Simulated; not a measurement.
# Sc2SiB2: from a guess to a relaxed structure

Aim: relax a trial structure of Sc2SiB2 and see where it ends.

Method: DFT PBE, scalar-relativistic, plane waves, PAW.

### 1 Starting point

Symmetry: P6/mmm, No. 191, hexagonal system. The conventional cell has a = 3.535 Å, b = 3.535 Å, c = 3.333 Å, α = 90.00°, β = 90.00°, γ = 120.00°. Sc (site symmetry -6m2) is surrounded by 2 B at 1.67 Å. Around Si (site symmetry 6/mmm) lie 6 B at 2.04 Å and 12 Sc at 2.63 Å. B (site symmetry -6m2) has 2 Sc at 1.67 Å as nearest neighbours.

Coordinates:

```cif
data_structure
_symmetry_space_group_name_H-M 'P6/mmm'
_symmetry_Int_Tables_number 191
_cell_length_a 3.5346
_cell_length_b 3.5346
_cell_length_c 3.3327
_cell_angle_alpha 90.000
_cell_angle_beta 90.000
_cell_angle_gamma 120.000
_cell_volume 36.06
loop_
_atom_site_label
_atom_site_type_symbol
_atom_site_symmetry_multiplicity
_atom_site_Wyckoff_symbol
_atom_site_fract_x
_atom_site_fract_y
_atom_site_fract_z
_atom_site_occupancy
Sc1 Sc 2 c 0.33333 0.66667 0.00000 1
Si1 Si 1 b 0.00000 0.00000 0.50000 1
B1 B 2 d 0.33333 0.66667 0.50000 1
```

The cell is invented: random cell by space group and Wyckoff sites (P6/mmm, No. 191). Lengths come from tabulated atomic sizes and are only a guess.

### 2 The guess as it stands, on a coarse mesh

Input file input.yaml:

```yaml
crystal:
  lattice:
    - [3.53464028, 0.0, 0.0]
    - [-1.76732014, 3.06108828, 0.0]
    - [0.0, 0.0, 3.33274563]
  atoms:
    - { symbol: Sc, position: [0.33333333, 0.66666667, 0.0] }
    - { symbol: Sc, position: [0.66666667, 0.33333333, 0.0] }
    - { symbol: Si, position: [0.0, 0.0, 0.5] }
    - { symbol: B, position: [0.33333333, 0.66666667, 0.5] }
    - { symbol: B, position: [0.66666667, 0.33333333, 0.5] }
basis:
  ecutwfc: 420
kpoints:
  mp_grid: { grid: [6, 6, 6] }
hamiltonian:
  xc: pbe
scf:
  occupations: { method: gaussian, width: 0.1 }
  lower_state_search: "off"
output:
  forces: true
  stress: true
  eigenvalues: true
```

Run with:

```
dft run input.yaml --threads 1 --pin off --max-ram 2048MiB --backend cpu --events-out ev --progress --plain --runs-dir out
```

What it wrote, cut to the lines that bear on the results:

```text
Warning: RAYON_NUM_THREADS=1 ignored (pool sized by the plan → 1); use --threads N
[...]
Pseudopotentials: kind: paw
Pseudopotential: Sc, paw, valence charge 11, recommended cutoff 420 eV (normal), Sc.paw
Pseudopotential: Si, paw, valence charge 4, recommended cutoff 420 eV (normal), Si.paw
Pseudopotential: B, paw, valence charge 3, recommended cutoff 420 eV (normal), B.paw
Functional definition: PBE
[...]
Crystal: 5 atoms, lattice volume = 36.060 Å³
Basis set: ecut = 420 eV, 689 PW (Γ), exchange–correlation on 48×48×48 points (8 copies of the dense FFT grid, shifted against one another)
Bands: 21, of which v1, the nominal top of the filled ones, is band 16 counted from 1 (15 counted from 0)
Symmetry: 24 space group operations
Space group: P6/mmm (ITA 191), of the structure as read, at distance tolerance 3.3e-5 Å
k-points: 28 of 216
[...]
SCF iter   1: F=—  HF=-5196.596708 eV  |F-HF|=—  |Δ(HF+E_count)|=         —  Δρ=4.17e-2  dr2=9.94e-1  ethr=1.77e-3  ⟨swp⟩=5.8  Hψ=2785  notcnv=0
[...]
SCF iter   6: F=-5196.293390 eV  HF=-5196.293390 eV  |F-HF|=1.24e-8  |Δ(HF+E_count)|=   2.07e-7  Δρ=9.52e-6  dr2=3.05e-8  ethr=3.13e-10  ⟨swp⟩=9.0  Hψ=2993  notcnv=0
[...]
SCF converged after 6 iterations
Free energy (F): -5196.293390 eV
[...]
E sigma→0 (E₀):  -5196.288184 eV
Entropy (-TS):   -0.010411 eV (-2.082 meV/atom)
Fermi energy:    22.664985 eV
[...]
--- Forces (eV/Å), atoms counted from 1 ---
  atom   1  Sc     0.00000000     0.00000000     0.00000000
  atom   2  Sc     0.00000000    -0.00000000     0.00000000
  atom   3  Si     0.00000000     0.00000000     0.00000000
  atom   4  B      0.00000000     0.00000000     0.00000000
  atom   5  B     -0.00000000    -0.00000000     0.00000000
[...]
--- Stress (GPa, compression-positive) ---
      145.756175      -0.000000       0.000000
        0.000000     145.756175       0.000000
        0.000000       0.000000     356.286952
  P = ⅓ Tr σ = 215.9331 GPa (2159.331 kbar)
--- Band table (eV; the first three rows and the last of 28) ---
  k-point 0: bands = ["-26.9240", "-23.8973", "-6.7428", "-6.7428", "-6.5869", "-4.4410", "-2.3042", "-2.3042", "6.8632", "17.3904", "17.6432", "17.6432", "18.3520", "18.3520", "20.5173", "21.7597", "21.7597", "21.9334", "25.6660", "25.6660", "26.8754"]
[...]
```

It took 1.8 s on 1 thread of Arm Neoverse V1, shared host; peak memory 0.31 GiB.

Read-out: pressure 215.9 GPa, largest force 0.00 eV/Å, gap on this mesh none (metal). A guess like this is first relaxed loosely on the coarse mesh.

### 3 Rough relaxation on the coarse mesh

input.yaml, as its differences from that of step 2:

```diff
@@ -24 +24,6 @@
   eigenvalues: true
+relax:
+  adjacent_minimum: "off"
+  f_tol: 0.04
+  max_steps: 70
+  cell: { stress_tol: 0.4 }
```

Run with:

```
dft run input.yaml --threads 1 --pin off --max-ram 2048MiB --backend cpu --events-out ev --progress --plain --runs-dir out
```

What it wrote:

```text
Warning: RAYON_NUM_THREADS=1 ignored (pool sized by the plan → 1); use --threads N
Engine: dft, aarch64-unknown-linux-gnu
Pseudopotentials: kind: paw
Pseudopotential: Sc, paw, valence charge 11, recommended cutoff 420 eV (normal), Sc.paw
Pseudopotential: Si, paw, valence charge 4, recommended cutoff 420 eV (normal), Si.paw
Pseudopotential: B, paw, valence charge 3, recommended cutoff 420 eV (normal), B.paw
Functional definition: PBE
  parameter kappa = 0.804
  parameter beta = 0.06672455060314922
  exchange = pbe_x(kappa = kappa, mu = beta*pi^2/3)
  correlation = pbe_c(beta = beta)
Crystal: 5 atoms, lattice volume = 36.060 Å³
Basis set: ecut = 420 eV, 689 PW (Γ), exchange–correlation on 48×48×48 points (8 copies of the dense FFT grid, shifted against one another)
Bands: 21, of which v1, the nominal top of the filled ones, is band 16 counted from 1 (15 counted from 0)
Symmetry: 24 space group operations
Space group: P6/mmm (ITA 191), of the structure as read, at distance tolerance 3.3e-5 Å
k-points: 28 of 216
Non-local potential: Sc, projectors of the file, l = 0: 3, l = 1: 2, l = 2: 3, l = 3: 1
Non-local potential: Si, projectors of the file, l = 0: 2, l = 1: 2, l = 2: 2
Non-local potential: B, projectors of the file, l = 0: 2, l = 1: 2, l = 2: 1
PAW form: soft (Blöchl's): semilocal exchange-correlation on the pseudo side does not see the compensation charge
PAW one-centre angular grid: Sc, 590 points (default); XC on 64 Gauss nodes
PAW one-centre angular grid: Si, 110 points (default); XC on 64 Gauss nodes
PAW one-centre angular grid: B, 110 points (default); XC on 64 Gauss nodes
Initial density: superposition of atomic densities (neutral atoms: chi_scale 0, normalization atom), corrected by the library's trained network
Initial wavefunctions: pseudopotential atomic-orbital guess
Functional: x = pbe(κ = 0.804, μ = 0.2195149727645171), c = pbe(β = 0.06672455060314922)
SCF iter   1: F=—  HF=-5196.596708 eV  |F-HF|=—  |Δ(HF+E_count)|=         —  Δρ=4.17e-2  dr2=9.94e-1  ethr=1.77e-3  ⟨swp⟩=5.8  Hψ=2786  notcnv=0
preconditioner: auto → none  [metal: Δε(μ)=0.037 eV  Ē_g=17.550 eV  σ=0.100 eV  W_gap=0.20  n_scr=8 (ndim 8)  ℏωp=32.7 eV  f_vac=0.001  D(μ)=2.21/eV (n_scr^D=20)  sad-step TF]
SCF iter   2: F=—  HF=-5196.426206 eV  |F-HF|=—  |Δ(HF+E_count)|=   1.71e-1  Δρ=2.62e-2  dr2=4.30e-1  ethr=1.77e-3  ⟨swp⟩=2.0  Hψ=920  notcnv=0  defer=10
SCF iter   3: F=—  HF=-5196.294169 eV  |F-HF|=—  |Δ(HF+E_count)|=   1.32e-1  Δρ=2.89e-3  dr2=2.92e-3  ethr=1.34e-3  ⟨swp⟩=2.6  Hψ=975  notcnv=0  defer=15
SCF iter   4: F=—  HF=-5196.293786 eV  |F-HF|=—  |Δ(HF+E_count)|=   3.84e-4  Δρ=5.59e-4  dr2=7.93e-5  ethr=9.12e-6  ⟨swp⟩=2.8  Hψ=1208  notcnv=0  defer=13
SCF iter   5: F=—  HF=-5196.293390 eV  |F-HF|=—  |Δ(HF+E_count)|=   3.96e-4  Δρ=7.91e-5  dr2=1.06e-6  ethr=2.48e-7  ⟨swp⟩=2.4  Hψ=941  notcnv=0  defer=13
SCF iter   6: F=-5196.293390 eV  HF=-5196.293390 eV  |F-HF|=1.35e-8  |Δ(HF+E_count)|=   2.08e-7  Δρ=9.62e-6  dr2=3.20e-8  ethr=3.13e-10  ⟨swp⟩=9.1  Hψ=3010  notcnv=0
SCF 1 converged in 6 iterations: F = -5196.293390 eV  dr2 = 3.20e-8
relax step   1: F+E_penalty+E_count = -5196.29338990 eV  Δ(F+E_penalty+E_count) = +0.000e0 eV  max|allowed force component| = 1.480e-16 eV/Å  Δτ_max = 0.0000 Å  P = +215.933 GPa  Ω = 36.060 Å³  (6 SCF iters, dr2 threshold 1.00e-7 eV, accepted)
Crystal: 5 atoms, lattice volume = 39.770 Å³
Basis set: ecut = 420 eV, 767 PW (Γ), exchange–correlation on 48×48×48 points (8 copies of the dense FFT grid, shifted against one another)
Initial density: handed on by an earlier stage of this run
Initial wavefunctions: those handed on with the density
iter 1 solved again at ethr=5.23e-4 eV; its pass at ethr=3.10e-3 eV (dr2=1.67e-1 eV) is discarded
SCF iter   1: F=—  HF=-5201.215672 eV  |F-HF|=—  |Δ(HF+E_count)|=         —  Δρ=1.72e-2  dr2=1.67e-1  ethr=5.23e-4  ⟨swp⟩=1.0  Hψ=3709  notcnv=0
preconditioner: auto → none  [insulator: Δε(μ)=0.111 eV  Ē_g=17.060 eV  σ=0.100 eV  W_gap=0.56  n_scr=8 (ndim 8)  ℏωp=31.2 eV  f_vac=0.000  D(μ)=1.42/eV (n_scr^D=8)  ε∞_Penn≈4.3]
SCF iter   2: F=—  HF=-5201.169878 eV  |F-HF|=—  |Δ(HF+E_count)|=   4.58e-2  Δρ=4.66e-3  dr2=4.99e-3  ethr=5.23e-4  ⟨swp⟩=2.1  Hψ=944  notcnv=0
SCF iter   3: F=—  HF=-5201.171789 eV  |F-HF|=—  |Δ(HF+E_count)|=   1.91e-3  Δρ=1.61e-3  dr2=4.04e-4  ethr=1.56e-5  ⟨swp⟩=1.9  Hψ=851  notcnv=0  defer=1
SCF iter   4: F=—  HF=-5201.172315 eV  |F-HF|=—  |Δ(HF+E_count)|=   5.26e-4  Δρ=1.26e-4  dr2=6.23e-6  ethr=1.26e-6  ⟨swp⟩=2.0  Hψ=787  notcnv=0  defer=1
SCF iter   5: F=—  HF=-5201.171885 eV  |F-HF|=—  |Δ(HF+E_count)|=   4.30e-4  Δρ=3.18e-5  dr2=3.10e-7  ethr=1.56e-9  ⟨swp⟩=5.2  Hψ=3039  notcnv=0
SCF iter   6: F=-5201.171885 eV  HF=-5201.171885 eV  |F-HF|=1.76e-9  |Δ(HF+E_count)|=   5.24e-8  Δρ=3.68e-6  dr2=2.44e-9  ethr=9.70e-10  ⟨swp⟩=2.4  Hψ=1971  notcnv=0
SCF 2 converged in 6 iterations: F = -5201.171885 eV  dr2 = 2.44e-9
relax step   2: F+E_penalty+E_count = -5201.17188515 eV  Δ(F+E_penalty+E_count) = -4.878e0 eV  max|allowed force component| = 2.183e-16 eV/Å  Δτ_max = 0.0000 Å  P = +153.512 GPa  Ω = 39.770 Å³  energy of the carried Pulay correction = -4.506e-3 eV  (6 SCF iters, dr2 threshold 5.00e-7 eV, accepted)
Crystal: 5 atoms, lattice volume = 43.150 Å³
Basis set: ecut = 420 eV, 865 PW (Γ), exchange–correlation on 48×48×48 points (8 copies of the dense FFT grid, shifted against one another)
iter 1 solved again at ethr=2.98e-4 eV; its pass at ethr=3.10e-3 eV (dr2=9.54e-2 eV) is discarded
SCF iter   1: F=—  HF=-5204.688341 eV  |F-HF|=—  |Δ(HF+E_count)|=         —  Δρ=1.30e-2  dr2=9.58e-2  ethr=2.98e-4  ⟨swp⟩=1.1  Hψ=3610  notcnv=0
preconditioner: auto → none  [metal: Δε(μ)=0.046 eV  Ē_g=16.722 eV  σ=0.100 eV  W_gap=0.26  n_scr=8 (ndim 8)  ℏωp=29.9 eV  f_vac=0.000  D(μ)=2.81/eV (n_scr^D=26)]
SCF iter   2: F=—  HF=-5204.664144 eV  |F-HF|=—  |Δ(HF+E_count)|=   2.42e-2  Δρ=4.30e-3  dr2=4.41e-3  ethr=2.98e-4  ⟨swp⟩=2.1  Hψ=947  notcnv=0
SCF iter   3: F=—  HF=-5204.665253 eV  |F-HF|=—  |Δ(HF+E_count)|=   1.11e-3  Δρ=1.50e-3  dr2=3.96e-4  ethr=1.38e-5  ⟨swp⟩=1.7  Hψ=774  notcnv=0  defer=1
SCF iter   4: F=—  HF=-5204.665136 eV  |F-HF|=—  |Δ(HF+E_count)|=   1.17e-4  Δρ=1.80e-4  dr2=8.87e-6  ethr=1.24e-6  ⟨swp⟩=2.0  Hψ=730  notcnv=0  defer=1
iter 5 did not close the SCF: its close was put off for the readings that it lacked (scf_convergence_deferred on its scf_iter line)
SCF iter   5: F=-5204.665141 eV  HF=-5204.665141 eV  |F-HF|=4.32e-8  |Δ(HF+E_count)|=   4.96e-6  Δρ=2.61e-5  dr2=1.49e-7  ethr=2.77e-8  ⟨swp⟩=2.3  Hψ=897  notcnv=0  defer=1
SCF iter   6: F=-5204.665141 eV  HF=-5204.665141 eV  |F-HF|=1.60e-9  |Δ(HF+E_count)|=   1.19e-8  Δρ=2.95e-6  dr2=1.89e-9  ethr=4.67e-10  ⟨swp⟩=3.4  Hψ=2288  notcnv=0
SCF 3 converged in 6 iterations: F = -5204.665141 eV  dr2 = 1.89e-9
relax step   3: F+E_penalty+E_count = -5204.66514071 eV  Δ(F+E_penalty+E_count) = -3.493e0 eV  max|allowed force component| = 1.036e-16 eV/Å  Δτ_max = 0.0000 Å  P = +114.059 GPa  Ω = 43.150 Å³  energy of the carried Pulay correction = -8.217e-3 eV  (6 SCF iters, dr2 threshold 5.00e-7 eV, accepted)
[... from here on, the SCF cycles and remarks between the steps are left out ...]
relax step   4: F+E_penalty+E_count = -5207.33075251 eV  Δ(F+E_penalty+E_count) = -2.666e0 eV  max|allowed force component| = 1.480e-16 eV/Å  Δτ_max = 0.0000 Å  P = +83.668 GPa  Ω = 46.503 Å³  energy of the carried Pulay correction = -1.159e-2 eV  (6 SCF iters, dr2 threshold 5.00e-7 eV, accepted)
relax step   5: F+E_penalty+E_count = -5209.32177074 eV  Δ(F+E_penalty+E_count) = -1.991e0 eV  max|allowed force component| = 1.776e-16 eV/Å  Δτ_max = 0.0000 Å  P = +58.439 GPa  Ω = 50.007 Å³  energy of the carried Pulay correction = -1.483e-2 eV  (6 SCF iters, dr2 threshold 5.00e-7 eV, accepted)
relax step   6: F+E_penalty+E_count = -5210.73113782 eV  Δ(F+E_penalty+E_count) = -1.409e0 eV  max|allowed force component| = 3.479e-16 eV/Å  Δτ_max = 0.0000 Å  P = +37.329 GPa  Ω = 53.835 Å³  energy of the carried Pulay correction = -1.808e-2 eV  (6 SCF iters, dr2 threshold 5.00e-7 eV, accepted)
relax step   7: F+E_penalty+E_count = -5211.65861979 eV  Δ(F+E_penalty+E_count) = -9.275e-1 eV  max|allowed force component| = 2.331e-16 eV/Å  Δτ_max = 0.0000 Å  P = +18.683 GPa  Ω = 58.548 Å³  energy of the carried Pulay correction = -2.176e-2 eV  (6 SCF iters, dr2 threshold 5.00e-7 eV, accepted)
relax step   8: F+E_penalty+E_count = -5212.05733018 eV  Δ(F+E_penalty+E_count) = -3.987e-1 eV  max|allowed force component| = 1.480e-16 eV/Å  Δτ_max = 0.0000 Å  P = +3.056 GPa  Ω = 64.295 Å³  energy of the carried Pulay correction = -2.582e-2 eV  (6 SCF iters, dr2 threshold 5.00e-7 eV, accepted)
relax step   9: F+E_penalty+E_count = -5212.06355882 eV  Δ(F+E_penalty+E_count) = -6.229e-3 eV  max|allowed force component| = 1.813e-16 eV/Å  Δτ_max = 0.0000 Å  P = +1.090 GPa  Ω = 65.865 Å³  energy of the carried Pulay correction = -2.691e-2 eV  (6 SCF iters, dr2 threshold 5.00e-7 eV, accepted)
relax step  10: F+E_penalty+E_count = -5212.06993067 eV  Δ(F+E_penalty+E_count) = -6.372e-3 eV  max|allowed force component| = 3.701e-17 eV/Å  Δτ_max = 0.0000 Å  P = -0.342 GPa  Ω = 66.033 Å³  energy of the carried Pulay correction = -2.698e-2 eV  (5 SCF iters, dr2 threshold 5.00e-7 eV, accepted)
relax step  11: F+E_penalty+E_count = -5212.07022868 eV  Δ(F+E_penalty+E_count) = -2.980e-4 eV  max|allowed force component| = 1.480e-16 eV/Å  Δτ_max = 0.0000 Å  P = -0.009 GPa  Ω = 65.889 Å³  energy of the carried Pulay correction = -2.689e-2 eV  (4 SCF iters, dr2 threshold 5.00e-7 eV, accepted)
relax step  12: F+E_penalty+E_count = -5212.59660121 eV  Δ(F+E_penalty+E_count) = -5.264e-1 eV  max|allowed force component| = 1.480e-16 eV/Å  Δτ_max = 0.0000 Å  P = +7.270 GPa  Ω = 65.889 Å³  stress off target by 1.49e1 GPa  SCF on the basis re-selected at this cell (its energy is not comparable with the rows above)  (7 SCF iters)
relax step  13: F+E_penalty+E_count = -5212.72088697 eV  Δ(F+E_penalty+E_count) = -1.243e-1 eV  max|allowed force component| = 1.850e-16 eV/Å  Δτ_max = 0.0000 Å  P = +2.422 GPa  Ω = 69.272 Å³  energy of the carried Pulay correction = -2.124e-3 eV  (6 SCF iters, dr2 threshold 5.00e-7 eV, accepted)
relax step  14: F+E_penalty+E_count = -5212.73556471 eV  Δ(F+E_penalty+E_count) = -1.468e-2 eV  max|allowed force component| = 7.401e-17 eV/Å  Δτ_max = 0.0000 Å  P = -0.582 GPa  Ω = 72.300 Å³  energy of the carried Pulay correction = -4.494e-3 eV  (6 SCF iters, dr2 threshold 5.00e-7 eV, accepted)
relax step  15: F+E_penalty+E_count = -5212.73728030 eV  Δ(F+E_penalty+E_count) = -1.716e-3 eV  max|allowed force component| = 2.628e-16 eV/Å  Δτ_max = 0.0000 Å  P = -0.020 GPa  Ω = 71.689 Å³  energy of the carried Pulay correction = -3.975e-3 eV  (5 SCF iters, dr2 threshold 5.00e-7 eV, accepted)
iter 1 solved again at ethr=1.27e-7 eV; its pass at ethr=3.10e-3 eV (dr2=4.08e-5 eV) is discarded
SCF iter   1: F=—  HF=-5212.741046 eV  |F-HF|=—  |Δ(HF+E_count)|=         —  Δρ=1.57e-4  dr2=2.74e-6  ethr=1.27e-7  ⟨swp⟩=2.9  Hψ=4118  notcnv=0
preconditioner: auto → Kerker (q_TF=auto, 2.385 Å⁻¹)  [metal: Δε(μ)=0.049 eV  Ē_g=5.100 eV  σ=0.100 eV  W_gap=0.26  n_scr=20 (ndim 8)  ℏωp=17.5 eV  f_vac=0.000  D(μ)=3.81/eV (n_scr^D=28)]
SCF iter   2: F=—  HF=-5212.741054 eV  |F-HF|=—  |Δ(HF+E_count)|=   7.50e-6  Δρ=8.48e-5  dr2=9.59e-7  ethr=8.58e-9  ⟨swp⟩=3.0  Hψ=1079  notcnv=0
SCF iter   3: F=—  HF=-5212.741056 eV  |F-HF|=—  |Δ(HF+E_count)|=   2.74e-6  Δρ=3.34e-5  dr2=1.19e-7  ethr=3.00e-9  ⟨swp⟩=2.5  Hψ=786  notcnv=0
SCF iter   4: F=—  HF=-5212.741057 eV  |F-HF|=—  |Δ(HF+E_count)|=   4.91e-7  Δρ=2.06e-6  dr2=5.97e-9  ethr=3.71e-10  ⟨swp⟩=2.0  Hψ=831  notcnv=0
SCF iter   5: F=-5212.741057 eV  HF=-5212.741057 eV  |F-HF|=7.00e-11  |Δ(HF+E_count)|=  1.99e-10  Δρ=4.03e-7  dr2=2.06e-10  ethr=1.00e-11  ⟨swp⟩=4.3  Hψ=1851  notcnv=0
SCF 16 converged in 5 iterations: F = -5212.741057 eV  dr2 = 2.06e-10
relax step  16: F+E_penalty+E_count = -5212.74105679 eV  Δ(F+E_penalty+E_count) = -3.776e-3 eV  max|allowed force component| = 2.035e-16 eV/Å  Δτ_max = 0.0000 Å  P = -0.033 GPa  Ω = 71.689 Å³  stress off target by 7.51e-2 GPa  SCF on the basis re-selected at this cell (its energy is not comparable with the rows above)  (5 SCF iters)
basis re-selected at this cell: Δ(F+E_penalty+E_count) = -3.776e-3 eV, ΔP = -0.013 GPa vs the last step (what re-selecting the basis moved, of the pressure what is left beyond the Pulay correction that the steps carried, after the strain that the cell walked since its last selection, with what the two solves' SCF thresholds leave and, on support functions, any second-order correction that the steps lacked; it is no measure of the basis error at this ecutwfc). This SCF's stress stands 7.51e-2 GPa from its target on what of the cell is left free (relax.cell.stress_tol is 4.00e-1 GPa) and its largest allowed force component is 2.04e-16 eV/Å (relax.f_tol is 4.00e-2 eV/Å): within both
SCF converged after 5 iterations
Free energy (F): -5212.741057 eV
Harris-Foulkes:  -5212.741057 eV  (|F-HF|=7.00e-11)
Internal energy: -5212.721976 eV  (E = F + TS)
E sigma→0 (E₀):  -5212.731516 eV
Entropy (-TS):   -0.019081 eV (-3.816 meV/atom)
Fermi energy:    10.635801 eV
--- Per-component energies (eV) ---
  E_band       = -250.606239
  E_kinetic    = 656.613828
  E_local      = -1925.529706  (includes V_loc(G=0)·N_el)
  E_nonlocal   = 225.854867
  E_hartree    = 709.308755
  E_xc         = -326.905189
  E_vxc        = -380.126523  (∫ρ·V_xc dr)
  E_paw        = -2584.262407  (= ΣΔE_a)
  E_vpaw       = -246.036144  (= ΣTr[D̂ρ^β])
  E_aug_tail   = 0.000028  (compensation charges beyond the density's cutoff)
  E_ewald      = -1967.802153
  E_smearing   = -0.019081  (= −TS)
  E_closure    = 0.000000  (closes the sum)
  Σ components = -5212.741057   (vs F -5212.741057, Δ=0.00e0)
--- Forces (eV/Å), atoms counted from 1 ---
  atom   1  Sc     0.00000000     0.00000000    -0.00000000
  atom   2  Sc    -0.00000000    -0.00000000     0.00000000
  atom   3  Si     0.00000000     0.00000000     0.00000000
  atom   4  B      0.00000000     0.00000000    -0.00000000
  atom   5  B     -0.00000000    -0.00000000     0.00000000
  max |Σ_I F_I| component: 7.40e-32 eV/Å
--- Stress (GPa, compression-positive) ---
       -0.012226      -0.000000       0.000000
        0.000000      -0.012226      -0.000000
        0.000000      -0.000000      -0.075075
  P = ⅓ Tr σ = -0.0332 GPa (-0.332 kbar)
--- Band table (eV; the first three rows and the last of 28) ---
  k-point 0: bands = ["-38.6811", "-37.9629", "-18.0435", "-18.0435", "-17.1041", "-16.5628", "-16.4782", "-16.4782", "-0.9385", "7.2308", "7.7168", "8.3547", "8.4803", "8.4803", "8.5536", "8.5536", "10.5827", "11.1509", "11.1509", "12.4679", "12.4679"]
  k-point 1: bands = ["-38.6811", "-37.9629", "-18.0433", "-18.0433", "-17.1068", "-16.5628", "-16.4780", "-16.4780", "-0.8191", "6.4289", "8.0506", "8.3029", "8.3029", "8.5097", "8.5097", "8.5512", "10.7973", "11.6097", "11.6097", "12.0550", "12.0550"]
  k-point 2: bands = ["-38.6810", "-37.9629", "-18.0428", "-18.0428", "-17.1122", "-16.5629", "-16.4778", "-16.4778", "-0.5517", "5.3843", "7.9336", "7.9336", "8.5628", "8.5736", "8.5736", "9.1062", "10.3698", "11.5408", "11.5408", "11.6994", "12.3563"]
  k-point 27: bands = ["-38.3319", "-38.3319", "-18.2812", "-17.2574", "-17.2574", "-16.8403", "-16.8403", "-16.2018", "2.0346", "2.9631", "2.9631", "7.3048", "8.2714", "8.2714", "10.9697", "11.2054", "11.3577", "11.3577", "11.4577", "11.4577", "12.9471"]
--- Relaxed structure (14 steps of the walk, 14 accepted, 2 SCFs on fresh bases) ---
  F+E_penalty+E_count = -5212.74105679 eV   max|allowed force component| = 2.035e-16 eV/Å   (the final SCF, on the basis selected at the relaxed cell)
  cell:  # Å, volume = 71.6885 Å³
    - [4.204481470158168, 2.1163312359631684e-33, 0.0]
    - [-2.102240735079084, 3.6411877628979172, 0.0]
    - [0.0, 0.0, 4.682677354123021]
  atoms:
    - { symbol: Sc, position: [0.3333333333333333, 0.6666666666666666, 0.0] }
    - { symbol: Sc, position: [0.6666666666666666, 0.3333333333333333, 0.0] }
    - { symbol: Si, position: [-3.6400199584701273e-35, -6.054075737116653e-35, 0.5] }
    - { symbol: B, position: [0.3333333333333333, 0.6666666666666666, 0.5] }
    - { symbol: B, position: [0.6666666666666666, 0.3333333333333333, 0.5] }
```

It took 34 s on 1 thread of Arm Neoverse V1, shared host; peak memory 0.36 GiB.

The steps of the relaxation:

| step | energy from step 1 (eV/cell) | largest force component (eV/Å) | pressure (GPa) | volume (Å³) |
| --- | --- | --- | --- | --- |
| 1 | 0.0000 | 0.0000 | 215.93 | 36.06 |
| 2 | -4.8785 | 0.0000 | 153.51 | 39.77 |
| 3 | -8.3718 | 0.0000 | 114.06 | 43.15 |
| 4 | -11.0374 | 0.0000 | 83.67 | 46.50 |
| 5 | -13.0284 | 0.0000 | 58.44 | 50.01 |
| 6 | -14.4377 | 0.0000 | 37.33 | 53.84 |
| 7 | -15.3652 | 0.0000 | 18.68 | 58.55 |
| 8 | -15.7639 | 0.0000 | 3.06 | 64.29 |
| 9 | -15.7702 | 0.0000 | 1.09 | 65.86 |
| 10 | -15.7765 | 0.0000 | -0.34 | 66.03 |
| 11 | -15.7768 | 0.0000 | -0.01 | 65.89 |
| 12 | -16.3032 | 0.0000 | 7.27 | 65.89 |
| 13 | -16.4275 | 0.0000 | 2.42 | 69.27 |
| 14 | -16.4422 | 0.0000 | -0.58 | 72.30 |
| 15 | -16.4439 | 0.0000 | -0.02 | 71.69 |
| 16 | -16.4477 | 0.0000 | -0.03 | 71.69 |

Step 1 is the start. Steps 12, 16 each repeat the geometry before them on a plane-wave basis chosen anew, so the energy can jump there without any move.

|  | before | after | change |
| --- | --- | --- | --- |
| a (Å) | 3.535 | 4.204 | +19.0 % |
| b (Å) | 3.535 | 4.204 | +19.0 % |
| c (Å) | 3.333 | 4.683 | +40.5 % |
| volume (Å³/atom) | 7.21 | 14.34 | +98.8 % |
| shortest distance (Å) | 1.666 | 2.341 | +40.5 % |
| space group (0.01 Å) | P6/mmm | P6/mmm | same |

The run keeps the 24 symmetry operations of the start, so it could not have lowered the symmetry.

[end of part 1 of 2]
